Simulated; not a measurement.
# PaSb (CsCl type): from the first guess to the electronic structure, part 3 of 3

What volume does PaSb (CsCl type) take, and is it a metal or an insulator at this level? The pressure is brought towards zero step by step, and the electronic structure follows. The start comes from a prototype table, not from a measured structure.

DFT PBEsol, scalar-relativistic, plane waves, PAW. Earlier steps stand in the parts before.

## Step 13: Bands and density of states at the final cell

File input.yaml:

```yaml
crystal:
  lattice:
    - [3.6658962997, 0.0, 0.0]
    - [0.0, 3.6658962997, 0.0]
    - [0.0, 0.0, 3.6658962997]
  atoms:
    - { symbol: Pa, position: [0.0, 0.0, 0.0], spin: 0.05 }
    - { symbol: Sb, position: [0.5, 0.5, 0.5] }
basis:
  ecutwfc: 420
  ecutrho_ratio: 4
kpoints:
  mp_grid: { grid: [8, 8, 8] }
  band_path:
    path:
      - [[0.0, 0.0, 0.0], [0.0, 0.5, 0.0], [0.5, 0.5, 0.0], [0.0, 0.0, 0.0], [0.5, 0.5, 0.5], [0.0, 0.5, 0.0]]
      - [[0.5, 0.5, 0.5], [0.5, 0.5, 0.0]]
    npoints: 14
hamiltonian:
  xc: pbesol
scf:
  occupations: { method: gaussian, width: 0.05 }
  lower_state_search: "off"
  n_extra_bands: 18
output:
  forces: true
  stress: true
  eigenvalues: true
  populations: true
  hubbard: { sites: [{ species: Pa, l: f }] }
  dos: { projected: true, de: 0.02, nscf_kmesh: { grid: [12, 12, 12] } }
  bader: false
  write_density: true
  write_potential: true
  elf: true
  volumetric_format: npy
magnetization:
  spin_polarized: true
checkpoint:
  read: start.run
  write: ck
  compress: false
  write_wavefunctions: false
  write_every: 100000
```

The run starts from a saved state of the same cell, the folder start.run.

Launch:

```
> dft run input.yaml --threads 4 --pin off --max-ram 4096MiB --backend cpu --events-out ev --progress --plain --runs-dir out
```

Log (excerpt; [...] marks lines left out):

```text
Warning: RAYON_NUM_THREADS=4 ignored (pool sized by the plan → 4); use --threads N
Pa: projections on atomic orbitals take those of the free atom [Xe 4f14 5d10] 5f2 6s2 6p6 6d1 7s2, of charge +0.00 (hamiltonian.pseudopotentials.projection_atoms); the dataset's partial waves leave at most 6.5e-5 of an orbital's norm unspanned inside its sphere
scf.n_extra_bands = 18 over 14 filled bands (N_el = 28.0): the run solves 32 bands
[...]
Pseudopotentials: kind: paw
Pseudopotential: Pa, paw, valence charge 13, recommended cutoff 420 eV (normal), Pa.paw
[...]
WARN: the starting moments were not kept: the SCF closed with an absolute magnetisation of 3.1e-5 μB, where they sum to 0.05 μB in size (1 site). That is at most 0.1 of that sum. Measured as dr2_m measures the in/out step, that magnetisation stands 2.2e-10 eV from none, at or under the [...]
     1     Sb     14.4045     0.0000
  spilling = 0.001503 (of n_electrons = 28.000000)
--- Occupation matrices: 1 shell (Löwdin-built; ε = 2.00e-2, provisional) ---
  Pa0 f_5F: site group Oh (m-3m)
  Pa0 f_5F up     Tr n = 0.8037  λ = 0.058 0.058 0.058 0.136 0.136 0.136 0.223  [3× z(x2-y2) 0.33 (T2u 1.00) T2u(1.00) | 3× z3 0.33 (T1u 1.00) T1u(1.00) | xyz 1.00 (A2u 1.00) A2u(1.00)]
  Pa0 f_5F dn     Tr n = 0.8037  λ = 0.058 0.058 0.058 0.136 0.136 0.136 0.223  [3× z(x2-y2) 0.33 (T2u 1.00) T2u(1.00) | 3× z3 0.33 (T1u 1.00) T1u(1.00) | xyz 1.00 (A2u 1.00) A2u(1.00)]
  Tr n, λ and their labels are of the run-group-symmetrised matrices; stabiliser: 96 of 96 elements of G0×{1,Θ} (closed), max defect 1.5e-5 at τ = 4.2e-3
```

Run time: 11 s. Hardware: 4 threads of Arm Neoverse N1, shared host; peak memory 0.49 GiB.

In short: volume 24.633 Å³/atom, pressure 0.00 GPa, a metal on this mesh, no moment left.

Band energies at the corners of the path (eV from the Fermi level), the three nearest on each side:

| point | filled | empty |
| --- | --- | --- |
| Γ ↑ | -0.59 -0.59 -0.59 | 0.42 0.42 0.42 |
| X ↑ | -1.42 -0.90 -0.27 | 0.33 0.54 0.54 |
| M ↑ | -2.66 -1.41 -0.73 | 0.45 0.45 1.13 |
| R ↑ | -5.05 -5.05 -5.05 | 0.57 0.57 0.57 |
| Γ ↓ | -0.59 -0.59 -0.59 | 0.42 0.42 0.42 |
| X ↓ | -1.42 -0.90 -0.27 | 0.33 0.54 0.54 |
| M ↓ | -2.66 -1.41 -0.73 | 0.45 0.45 1.13 |
| R ↓ | -5.05 -5.05 -5.05 | 0.57 0.57 0.57 |

Bands that cross the Fermi level on the path (counted from 0), with the number of crossings: 13 ↑: 3, 14 ↑: 6, 13 ↓: 3, 14 ↓: 6.

Counts of states by energy window, in eV from the Fermi level:

| from | to | up | down | Pa 5f | Pa 6d | Sb 5p |
| --- | --- | --- | --- | --- | --- | --- |
| -7 | -6 | 0.00 | 0.00 | 0.00 | 0.00 | 0.00 |
| -6 | -5 | 0.05 | 0.05 | 0.00 | 0.03 | 0.05 |
| -5 | -4 | 0.51 | 0.51 | 0.03 | 0.36 | 0.46 |
| -4 | -3 | 0.74 | 0.74 | 0.10 | 0.48 | 0.70 |
| -3 | -2 | 0.64 | 0.64 | 0.18 | 0.38 | 0.63 |
| -2 | -1 | 0.85 | 0.85 | 0.36 | 0.57 | 0.67 |
| -1 | 0 | 1.16 | 1.16 | 0.80 | 1.10 | 0.33 |
| 0 | 1 | 4.23 | 4.23 | 7.61 | 0.59 | 0.12 |
| 1 | 2 | 2.61 | 2.61 | 4.15 | 0.64 | 0.30 |
| 2 | 3 | 0.85 | 0.85 | 0.35 | 1.05 | 0.11 |
| 3 | 4 | 0.74 | 0.74 | 0.14 | 0.88 | 0.15 |
| 4 | 5 | 0.65 | 0.65 | 0.07 | 0.73 | 0.17 |
| 5 | 6 | 0.59 | 0.59 | 0.05 | 0.60 | 0.35 |

Below -7 eV the file holds 1.8 more states, down to its end at -10 eV.


How the shells are filled (orbitals counted by the eigenvalues of the occupation matrices):

| shell | channel | electrons | over 0.8 | 0.2 to 0.8 | under 0.2 |
| --- | --- | --- | --- | --- | --- |
| Pa 5f (atom 1) | up | 0.80 | 0 | 1 | 6 |
| Pa 5f (atom 1) | down | 0.80 | 0 | 1 | 6 |

Density in a lattice plane of the grid's cell (edges 3.67 and 3.67 Å, at 0.000 of the third edge), which holds Pa.

Ten even steps from '0' (0.13 e/Å³) to '9' (2.12 e/Å³):
```
999987531000000013578999
999876421000000012467899
998764210000000001246789
876542100000000000124567
554321000000000000012345
222110000000000000001122
111000000000000000000011
000000000000000000000000
000000000000000000000000
000000000000000000000000
000000000000000000000000
000000000000000000000000
111000000000000000000011
222110000000000000001122
554321000000000000012345
876542100000000000124567
998764210000000001246789
999876421000000012467899
999987531000000013578999
999997531000000013579999
```
Columns run along the first of these edges and rows up along the second, over one cell in 24 and 20 even steps from the bottom left corner. Atoms in the plane (fractional): Pa at (0.00, 0.00).

ELF in the same plane.

Values, 12 rows by 12 columns:
```
0.12 0.30 0.68 0.70 0.41 0.26 0.28 0.26 0.41 0.70 0.68 0.30
0.67 0.68 0.66 0.48 0.24 0.21 0.25 0.21 0.24 0.48 0.66 0.68
0.79 0.70 0.48 0.22 0.14 0.18 0.23 0.18 0.14 0.22 0.48 0.70
0.51 0.41 0.24 0.14 0.15 0.20 0.23 0.20 0.15 0.14 0.24 0.41
0.30 0.26 0.21 0.18 0.20 0.23 0.24 0.23 0.20 0.18 0.21 0.26
0.30 0.28 0.25 0.23 0.23 0.24 0.25 0.24 0.23 0.23 0.25 0.28
0.30 0.26 0.21 0.18 0.20 0.23 0.24 0.23 0.20 0.18 0.21 0.26
0.51 0.41 0.24 0.14 0.15 0.20 0.23 0.20 0.15 0.14 0.24 0.41
0.79 0.70 0.48 0.22 0.14 0.18 0.23 0.18 0.14 0.22 0.48 0.70
0.67 0.68 0.66 0.48 0.24 0.21 0.25 0.21 0.24 0.48 0.66 0.68
0.12 0.30 0.68 0.70 0.41 0.26 0.28 0.26 0.41 0.70 0.68 0.30
0.03 0.12 0.67 0.79 0.51 0.30 0.30 0.30 0.51 0.79 0.67 0.12
```
Columns run along the first of these edges and rows up along the second, over one cell in 12 and 12 even steps from the bottom left corner. Atoms in the plane (fractional): Pa at (0.00, 0.00).

Both are smooth fields of the valence electrons: close to the nuclei they are not physical.

The highest ELF values outside the cores: 0.55 beside Sb, off the lines to its neighbours, 1.4 Å from Sb; 0.53 on the Sb–Pa line, 1.3 Å from Sb.

ELF in the plane through atom 1 (Pa) and two of its nearest Sb neighbours, 7.2 Å on a side, that atom in the middle and its first bond to the right.

Ten even steps from ' ' (0.00) to '@' (0.78):
```
::--##@@@@##@@%%++::::++**==--::::--==****----##@@
--++@@%%::  ::%%%%==--**++--        --++**--==%%%%
--++@@##..  ::%%%%==--**++--        --++**--==%%%%
::::**@@%%##@@@@##----****==--....--==**++::::++%%
::..::++%%%%%%##==----==****++++++++++++--::..::++
--==------::----------::--==++****++==------==----
********++==--------====++==--::::::--==++********
==--====++**++--::**@@@@@@@@##==..::==**++==----==
..    ::==**++--==%%@@**--++%%##--::++++==::    ..
        --++**--++@@%%      %%@@++--**++--        
..    ::==++++::--##%%++--**@@%%==--++**==::    ..
==----==++**==::..==##@@@@@@@@**::--++**++====--==
********++==--::::::--==++====--------==++********
----==------==++****++==--::----------::------==--
++::..::--++++++++++++****==----==##%%%%%%++::..::
%%++::::++**==--....--==****----##@@@@##%%@@**::::
%%%%==--**++--        --++**--==%%%%::  ..##@@++--
%%%%==--**++--        --++**--==%%%%::  ::%%@@++--
@@##----****==--::::--==**++::::++%%@@##@@@@##--::
```
Atoms in the plane (Å from the middle): Sb (3.2, 0.0), Sb (1.1, 3.0), Pa (2.1, -3.0), Sb (-1.1, -3.0), Pa (0.0, 0.0), Sb (-3.2, 0.0), Pa (-2.1, 3.0).

## Step 14: Summary of results

The summary covers parts 1 to 3. Changes of volume or cell count from the first structure of part 1.

| quantity | value |
| --- | --- |
| space group | Pm-3m (No. 221) |
| conventional cell | a = 3.666 Å, b = 3.666 Å, c = 3.666 Å, α = 90.00°, β = 90.00°, γ = 90.00° |
| volume | 24.633 Å³/atom |
| pressure | 0.00 GPa |
| gap | none (metal) |
| states at the Fermi level | about 5.6 (mean within 0.5 eV; 2.8 at the level itself) per eV per cell |
| highest ELF outside the cores | 0.55, about 1.4 Å from Sb |

In words: From the first run shown, the volume went from 32.17 to 24.63 Å³/atom (-23.4 %) in 10 runs, where the pressure is zero within 0.01 GPa. The largest moment went from 1.33 to 0.00 μB on the way, so the electronic state changed with volume. There is no gap at this level of theory; the largest share of the states at the Fermi level is Pa 5f (70 % of the projected weight, then Pa 6d with 24 %). Spin–orbit coupling is left out, though the cell holds Pa; in elements this heavy it can shift levels and gaps by tenths of an eV. A run loses the moments it was seeded with; other starts can end magnetic.
